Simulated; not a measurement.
# Mn3C: the cost of one run

Program: an electronic-structure code. Level of theory: DFT PBE, scalar-relativistic, plane waves, PAW. These are calculated values, not measurements.

1 further run of the same task is left out (it didn't finish).

## 1. Starting point

The structure is cubic, space group Pm-3m (No. 221). Conventional cell: a = 3.780 Å, b = 3.780 Å, c = 3.780 Å, α = 90.00°, β = 90.00°, γ = 90.00°. Around Mn (site symmetry 4/mmm) lie 8 Mn at 2.67 Å and 4 C at 2.67 Å. C (site symmetry m-3m) has 12 Mn at 2.67 Å as nearest neighbours.

Structure file:

```
Mn C
1.0
     3.78048    0.00000    0.00000
     0.00000    3.78048    0.00000
     0.00000    0.00000    3.78048
Mn C
3 1
Direct
  0.00000 0.50000 0.50000
  0.50000 0.00000 0.50000
  0.50000 0.50000 0.00000
  0.00000 0.00000 0.00000
```

A structure generator made this guess: species swapped into a database cell of CrPd3 (Pm-3m, No. 221), with C on the Cr sites and Mn on the Pd sites. Its size is a rough estimate.

## 2. Probe: one point on a coarse mesh

input.yaml reads:

```yaml
crystal:
  lattice:
    - [3.78048254, 0.0, 0.0]
    - [0.0, 3.78048254, 0.0]
    - [0.0, 0.0, 3.78048254]
  atoms:
    - { symbol: Mn, position: [0.0, 0.5, 0.5], spin: 4.0 }
    - { symbol: Mn, position: [0.5, 0.0, 0.5], spin: 4.0 }
    - { symbol: Mn, position: [0.5, 0.5, 0.0], spin: 4.0 }
    - { symbol: C, position: [0.0, 0.0, 0.0] }
basis:
  ecutwfc: 420
kpoints:
  mp_grid: { grid: [4, 4, 4] }
hamiltonian:
  xc: pbe
scf:
  occupations: { method: gaussian, width: 0.1 }
  lower_state_search: "off"
output:
  forces: true
  stress: true
  eigenvalues: true
  populations: true
magnetization:
  spin_polarized: true
```

Launch:

```bash
$ dft run input.yaml --threads 1 --pin off --max-ram 2560MiB --backend cpu --events-out ev --progress --plain --runs-dir out
```

Q: Estimate wall time and peak memory on 1 thread of Intel Xeon at 2.70GHz, shared host.

About 4.8 s, with a peak of 0.34 GiB.
